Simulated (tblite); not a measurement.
# C8H10FO: the cost of one run

Computed with tblite 0.8.0 and PySCF 2.14.0, with density-fitted response routines of our own, on a single molecule in the gas phase. Atoms are numbered from 0 throughout.

**1. Starting geometry**

20 atoms, charge 1, multiplicity 1; geometry from: force field or distance geometry start.

Bonds of the start (Å): C0–C1 1.33, C1–C2 1.52, C2–F3 1.37, C2–C4 1.46, C4–O5 1.15, C1–C6 1.47, C6–C7 1.52, C7–C8 1.54, C8–C9 1.51, C9–C6 1.51, C0–H10 1.08, C0–H11 1.09, C2–H12 1.08, C6–H13 1.12, C7–H14 1.11, C7–H15 1.11, C8–H16 1.12, C8–H17 1.10, C9–H18 1.10, C9–H19 1.11.

**2. Relaxing the molecule with GFN2-xTB**

The job: settings as JSON, then the geometry in Å.

```
{"job": {"kind": "relax", "xc": "GFN2-xTB", "basis": "xTB"}, "charge": 1, "multiplicity": 1}
C      1.149500    -1.318300    -1.251500
C      0.994400    -0.479800    -0.231000
C      2.208900     0.268900     0.293200
F      2.293100    -0.043500     1.622200
C      1.995200     1.713900     0.207200
O      1.827900     2.845500     0.145700
C     -0.276000    -0.237600     0.472500
C     -1.025300     1.025900     0.095400
C     -2.296400     0.202900     0.357400
C     -1.477000    -1.004000    -0.038200
H      2.099500    -1.466400    -1.737200
H      0.305900    -1.885500    -1.653500
H      3.125700    -0.036400    -0.193600
H     -0.222200    -0.355100     1.582000
H     -0.926800     1.239100    -0.987300
H     -0.899500     1.872200     0.795800
H     -2.517700     0.233000     1.451500
H     -3.147500     0.450700    -0.297500
H     -1.719200    -1.931200     0.504100
H     -1.497800    -1.083700    -1.140300
```

The run is started by

```console
OMP_NUM_THREADS=1 python probes_run.py task.json out
```

One launch serves the whole session: the jobs run in the order shown.

Q: Estimate the wall time and peak memory of this first job on 1 thread of Arm Neoverse N1, shared host.

About 2.2 s, with a peak of 0.18 GiB.
